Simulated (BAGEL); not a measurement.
# A workflow on Si2H4F2 (SMILES F[SiH](F)[SiH3])

Aim: a series of 15 runs (PBE0/def2-SV(P), RI-MP2/def2-SV(P)) of F2H4Si2. 

Program for the calculation: BAGEL 1.2.2.

2 further runs of the same task are left out: 2 set aside as unsound or not needed.

## 1. The structure to begin with

The species is Si2H4F2 (8 atoms), meant as a singlet with charge 0. As SMILES, `F[SiH](F)[SiH3]`. One bond was lengthened or shortened from a relaxed shape.

Bond lengths: F1–Si2 1.593 Å, Si2–F3 1.593 Å, Si2–Si4 2.342 Å, Si2–H5 1.260 Å, Si4–H6 1.486 Å, Si4–H7 1.486 Å, Si4–H8 1.485 Å. Some angles: F1–Si2–F3 107.0°, F1–Si2–Si4 109.5°, F3–Si2–Si4 109.5°, F1–Si2–H5 107.3°, F3–Si2–H5 107.3°, Si4–Si2–H5 115.9°, Si2–Si4–H6 109.0°, Si2–Si4–H7 109.1°, Si2–Si4–H8 110.0°, H6–Si4–H7 109.2°.

## 2. The energy at PBE0/def2-SV(P) (density fitting with svp-jkfit) (run 1)

Contents of dft.json:

```json
{ "bagel": [

{
  "title": "molecule",
  "basis": "def2-sv_p_.json",
  "df_basis": "svp-jkfit",
  "angstrom": false,
  "geometry": [
    { "atom": "F", "xyz": [     2.12555261,    -1.67427845,     3.30167657 ] },
    { "atom": "Si", "xyz": [     2.29543899,    -0.30252626,     0.62676924 ] },
    { "atom": "F", "xyz": [     3.34782746,    -2.32831266,    -1.33665620 ] },
    { "atom": "Si", "xyz": [    -1.74290574,     1.00762087,    -0.62215075 ] },
    { "atom": "H", "xyz": [     3.93252007,     1.41502692,     0.81598374 ] },
    { "atom": "H", "xyz": [    -2.72556333,     2.85860761,     1.24830017 ] },
    { "atom": "H", "xyz": [    -1.56905094,     2.24066716,    -3.14002184 ] },
    { "atom": "H", "xyz": [    -3.46728083,    -1.20260281,    -0.76539199 ] }
  ]
},

{
  "title": "ks",
  "xc_func": "pbe0"
},

{
  "title": "print",
  "file": "orbitals.molden",
  "orbitals": true
}

]}
```

The basis set def2-SV(P) is read from a file made from the Basis Set Exchange's data (not shown).

Command:

```sh
BAGEL_NUM_THREADS=1 BAGEL dft.json > dft.out
```

Output:

```text
* using 1 threads per process

  ===============================================================
  ===============================================================

  *** Geometry ***

  { "atom" : "F", "xyz" : [      2.125553,     -1.674278,      3.301677 ] },
  { "atom" : "Si", "xyz" : [      2.295439,     -0.302526,      0.626769 ] },
  { "atom" : "F", "xyz" : [      3.347827,     -2.328313,     -1.336656 ] },
[... 4 lines of this table left out ...]
  { "atom" : "H", "xyz" : [     -3.467281,     -1.202603,     -0.765392 ] },

  Number of auxiliary basis functions:      482

  Since a DF basis is specified, we compute 2- and 3-index integrals:
    o Being stored without compression. Storage requirement is 0.020 GB

  Number of basis functions:       72
  Number of electrons      :       50

    * METHOD: MOLECULE                             0.20

  *** Kohn-Sham DFT ***

    * Removing 13583 points whose weight is below 1.00e-10
    * Grid points: 105665

  === Nuclear Repulsion ===
   228.6209164499

       - DIIS with orbital gradients will be used.

  === KS iteration (pbe0 / def2-sv_p_.json) ===
      0       -752.33560212          0.12839611           0.32
      1       -687.14278710          0.11235959           0.30
      2       -619.59565615          0.24072700           0.30
[... 96 lines of this table left out ...]
     99       -758.69315744          0.11710332           0.29
    * Max iteration reached in SCF.

    * Permanent dipole moment:
           (   37.892386,   -21.130421,    11.928467) a.u.

    * METHOD: KS                                  30.21

    * METHOD: PRINT                                0.01

  ===============================================================
```

It took 31 s on 1 thread of Arm Neoverse V1, shared host; peak memory 0.39 GiB.

The iterations ended before the threshold was met.

## 3. Bond 5-2 at 1.482 A: a single-point energy at RI-MP2/def2-SV(P) (density fitting with svp-jkfit) (run 2)

Contents of input.json:

```json
{ "bagel": [

{
  "title": "molecule",
  "basis": "def2-sv_p_.json",
  "df_basis": "svp-jkfit",
  "geometry": [
    { "atom": "F", "xyz": [  1.83663427, -1.97739997,  3.26828322 ] },
    { "atom": "Si", "xyz": [  2.00652065, -0.60564777,  0.59337589 ] },
    { "atom": "F", "xyz": [  3.05890913, -2.63143418, -1.37004955 ] },
    { "atom": "Si", "xyz": [ -2.03182408,  0.70449935, -0.65554410 ] },
    { "atom": "H", "xyz": [  3.93252007,  1.41502692,  0.81598374 ] },
    { "atom": "H", "xyz": [ -3.01448167,  2.55548609,  1.21490682 ] },
    { "atom": "H", "xyz": [ -1.85796928,  1.93754564, -3.17341519 ] },
    { "atom": "H", "xyz": [ -3.75619917, -1.50572433, -0.79878534 ] }
  ]
},
{ "title": "hf" },
{ "title": "mp2", "ncore": 12 }

]}
```

The basis set def2-SV(P) is read from a file made from the Basis Set Exchange's data (not shown).

Command:

```sh
BAGEL_NUM_THREADS=1 BAGEL input.json > input.out
```

Output:

```text
* using 1 threads per process

  ===============================================================
  ===============================================================

  *** Geometry ***

  { "atom" : "F", "xyz" : [      1.836634,     -1.977400,      3.268283 ] },
  { "atom" : "Si", "xyz" : [      2.006521,     -0.605648,      0.593376 ] },
  { "atom" : "F", "xyz" : [      3.058909,     -2.631434,     -1.370050 ] },
[... 4 lines of this table left out ...]
  { "atom" : "H", "xyz" : [     -3.756199,     -1.505724,     -0.798785 ] },

[... 23 lines left out ...]
    * SCF iteration converged.
[... 1 line left out ...]
    * Permanent dipole moment:
[... 2 lines left out ...]
    * METHOD: HF                                   0.78

  *** RHF ***

  === Nuclear Repulsion ===
   227.3163303097

      * DIIS with orbital gradients will be used.

  === RHF iteration (def2-sv_p_.json) ===
      0       -778.82833899          0.00000000           0.05
    * SCF iteration converged.

    * Permanent dipole moment:
           (    0.310864,    -0.664121,     0.175467) a.u.

  === DF-MP2 calculation ===

    * freezing 12 orbitals
    * 3-index integral transformation done
    * assembly done

      MP2 correlation energy:   -0.5332622353      0.03

      MP2 total energy:       -779.3616012246

    * METHOD: MP2                                  0.14

  ===============================================================
```

Run time: 1.3 s. Hardware: 1 thread of Arm Neoverse V1, shared host; peak memory 0.14 GiB.

Runs 3 to 4 aren't shown in full; the table further down has their settings and results.

## 4. Bond 5-2 at 1.704 A: a single-point energy at PBE0/def2-SV(P) (density fitting with svp-jkfit) (run 5)

Contents of input.json:

```json
{ "bagel" : [

{
  "title" : "molecule",
  "basis" : "def2-sv_p_.json",
  "df_basis" : "svp-jkfit",
  "geometry" : [
    { "atom" : "F", "xyz" : [     1.54771404,    -2.28052149,     3.23488798 ] },
    { "atom" : "Si", "xyz" : [     1.71760042,    -0.90876929,     0.55998065 ] },
    { "atom" : "F", "xyz" : [     2.76998890,    -2.93455570,    -1.40344479 ] },
    { "atom" : "Si", "xyz" : [    -2.32074431,     0.40137783,    -0.68893934 ] },
    { "atom" : "H", "xyz" : [     3.93252007,     1.41502692,     0.81598374 ] },
    { "atom" : "H", "xyz" : [    -3.30340189,     2.25236457,     1.18151158 ] },
    { "atom" : "H", "xyz" : [    -2.14688950,     1.63442413,    -3.20681043 ] },
    { "atom" : "H", "xyz" : [    -4.04511940,    -1.80884585,    -0.83218058 ] }
  ]
},

{
  "title" : "ks",
  "xc_func" : "pbe0"
},

{
  "title" : "print",
  "file" : "orbitals.molden",
  "orbitals" : true
}

]}
```

The basis set def2-SV(P) is read from a file made from the Basis Set Exchange's data (not shown).

Command:

```sh
BAGEL_NUM_THREADS=1 BAGEL input.json > input.out
```

Output:

```text
* using 1 threads per process

  ===============================================================
  ===============================================================

  *** Geometry ***

  { "atom" : "F", "xyz" : [      1.547714,     -2.280521,      3.234888 ] },
  { "atom" : "Si", "xyz" : [      1.717600,     -0.908769,      0.559981 ] },
  { "atom" : "F", "xyz" : [      2.769989,     -2.934556,     -1.403445 ] },
[... 4 lines of this table left out ...]
  { "atom" : "H", "xyz" : [     -4.045119,     -1.808846,     -0.832181 ] },

  Number of auxiliary basis functions:      482

  Since a DF basis is specified, we compute 2- and 3-index integrals:
    o Being stored without compression. Storage requirement is 0.020 GB

  Number of basis functions:       72
  Number of electrons      :       50

    * METHOD: MOLECULE                             0.20

  *** Kohn-Sham DFT ***

    * Removing 13174 points whose weight is below 1.00e-10
    * Grid points: 106074

  === Nuclear Repulsion ===
   226.2768924588

       - DIIS with orbital gradients will be used.

  === KS iteration (pbe0 / def2-sv_p_.json) ===
      0       -752.00516388          0.12738351           0.31
      1       -694.93192512          0.10912583           0.29
      2       -615.36984802          0.23333348           0.29
[... 96 lines of this table left out ...]
     99       -758.61433610          0.11709564           0.30
    * Max iteration reached in SCF.

    * Permanent dipole moment:
           (   37.309500,   -20.818890,    14.111522) a.u.

    * METHOD: KS                                  30.22

    * METHOD: PRINT                                0.01

  ===============================================================
```

Run time: 31 s. Hardware: 1 thread of Arm Neoverse V1, shared host; peak memory 0.39 GiB.

No converged result was reached.

Runs 6 to 14 aren't shown in full; the table further down has their settings and results.

## 5. Bond 5-2 at 4.149 A: the energy at PBE0/def2-SV(P) (density fitting with svp-jkfit) (run 15)

Contents of input.json:

```json
{ "bagel": [

{
  "title": "molecule",
  "basis": "def2-sv_p_.json",
  "df_basis": "svp-jkfit",
  "angstrom": "false",
  "geometry": [
    { "atom": "F", "xyz": [ -1.63014012, -5.61458797,  2.86758947 ] },
    { "atom": "Si", "xyz": [ -1.46025374, -4.24283577,  0.19268214 ] },
    { "atom": "F", "xyz": [ -0.40786526, -6.26862218, -1.77074330 ] },
    { "atom": "Si", "xyz": [ -5.49859847, -2.93268865, -1.05623785 ] },
    { "atom": "H", "xyz": [  3.93252007,  1.41502692,  0.81598374 ] },
    { "atom": "H", "xyz": [ -6.48125605, -1.08170191,  0.81421307 ] },
    { "atom": "H", "xyz": [ -5.32474366, -1.69964235, -3.57410894 ] },
    { "atom": "H", "xyz": [ -7.22297355, -5.14291232, -1.19947909 ] }
  ]
},
{
  "title": "ks",
  "xc_func": "pbe0"
},
{
  "title": "print",
  "file": "orbitals.molden",
  "orbitals": "true"
}

]}
```

The basis set def2-SV(P) is read from a file made from the Basis Set Exchange's data (not shown).

Command:

```sh
BAGEL_NUM_THREADS=1 BAGEL input.json > input.out
```

Output:

```text
* using 1 threads per process

  ===============================================================
  ===============================================================

  *** Geometry ***

  { "atom" : "F", "xyz" : [     -1.630140,     -5.614588,      2.867589 ] },
  { "atom" : "Si", "xyz" : [     -1.460254,     -4.242836,      0.192682 ] },
  { "atom" : "F", "xyz" : [     -0.407865,     -6.268622,     -1.770743 ] },
[... 4 lines of this table left out ...]
  { "atom" : "H", "xyz" : [     -7.222974,     -5.142912,     -1.199479 ] },

  Number of auxiliary basis functions:      482

  Since a DF basis is specified, we compute 2- and 3-index integrals:
    o Being stored without compression. Storage requirement is 0.020 GB

  Number of basis functions:       72
  Number of electrons      :       50

    * METHOD: MOLECULE                             0.20

  *** Kohn-Sham DFT ***

    * Removing 12100 points whose weight is below 1.00e-10
    * Grid points: 107148

  === Nuclear Repulsion ===
   221.1378666634

       - DIIS with orbital gradients will be used.

  === KS iteration (pbe0 / def2-sv_p_.json) ===
      0       -751.55186119          0.12603457           0.33
      1       -694.23611848          0.10626562           0.30
      2       -614.85372364          0.23153927           0.30
[... 96 lines of this table left out ...]
     99       -756.34502340          0.11806016           0.30
    * Max iteration reached in SCF.

    * Permanent dipole moment:
           (   32.716670,   -27.630331,    12.584319) a.u.

    * METHOD: KS                                  30.45

    * METHOD: PRINT                                0.01

  ===============================================================
```

It took 31 s on 1 thread of Arm Neoverse V1, shared host; peak memory 0.4 GiB.

The iterations ended before the threshold was met.

## 6. All runs side by side

| run | level | frozen core orbitals | partner | energy (Eh) | wall time |
| --- | --- | --- | --- | --- | --- |
| 1 | PBE0/def2-SV(P) (density fitting with svp-jkfit) | – | bond 5-2 at 1.260 A | not converged | 31 s |
| 2 | RI-MP2/def2-SV(P) (density fitting with svp-jkfit) | 12 | bond 5-2 at 1.482 A | -779.361601 | 1.3 s |
| 3 | PBE0/def2-SV(P) (density fitting with svp-jkfit) | – | bond 5-2 at 1.482 A | not converged | 30 s |
| 4 | RI-MP2/def2-SV(P) (density fitting with svp-jkfit) | 12 | bond 5-2 at 1.704 A | -779.349390 | 1.3 s |
| 5 | PBE0/def2-SV(P) (density fitting with svp-jkfit) | – | bond 5-2 at 1.704 A | not converged | 31 s |
| 6 | RI-MP2/def2-SV(P) (density fitting with svp-jkfit) | 12 | bond 5-2 at 2.001 A | -779.314147 | 1.3 s |
| 7 | PBE0/def2-SV(P) (density fitting with svp-jkfit) | – | bond 5-2 at 2.001 A | not converged | 31 s |
| 8 | RI-MP2/def2-SV(P) (density fitting with svp-jkfit) | 12 | bond 5-2 at 2.371 A | -779.268398 | 1.3 s |
| 9 | PBE0/def2-SV(P) (density fitting with svp-jkfit) | – | bond 5-2 at 2.371 A | not converged | 31 s |
| 10 | RI-MP2/def2-SV(P) (density fitting with svp-jkfit) | 12 | bond 5-2 at 2.816 A | -779.224174 | 1.3 s |
| 11 | PBE0/def2-SV(P) (density fitting with svp-jkfit) | – | bond 5-2 at 2.816 A | not converged | 30 s |
| 12 | RI-MP2/def2-SV(P) (density fitting with svp-jkfit) | 12 | bond 5-2 at 3.408 A | -779.186049 | 1.4 s |
| 13 | PBE0/def2-SV(P) (density fitting with svp-jkfit) | – | bond 5-2 at 3.408 A | not converged | 31 s |
| 14 | RI-MP2/def2-SV(P) (density fitting with svp-jkfit) | 12 | bond 5-2 at 4.149 A | -779.168366 | 1.4 s |
| 15 | PBE0/def2-SV(P) (density fitting with svp-jkfit) | – | bond 5-2 at 4.149 A | not converged | 31 s |

## 7. What came out

```
                                                                 quantity          value
                                bond 5-2 at 4.149 A, run 14: total energy  -779.16837 Eh
bond 5-2 at 4.149 A, run 14: correlation energy (12 core orbitals frozen)     -599.9 mEh
```

In words: The lowest energy is that of run 2; the highest lies 5.258 eV above it. In runs 10, 12, 14 a closed-shell determinant meets a far-stretched bond, which it describes badly. All runs together took 4.2 min, the longest 31 s. 8 of the 15 runs did not end normally.
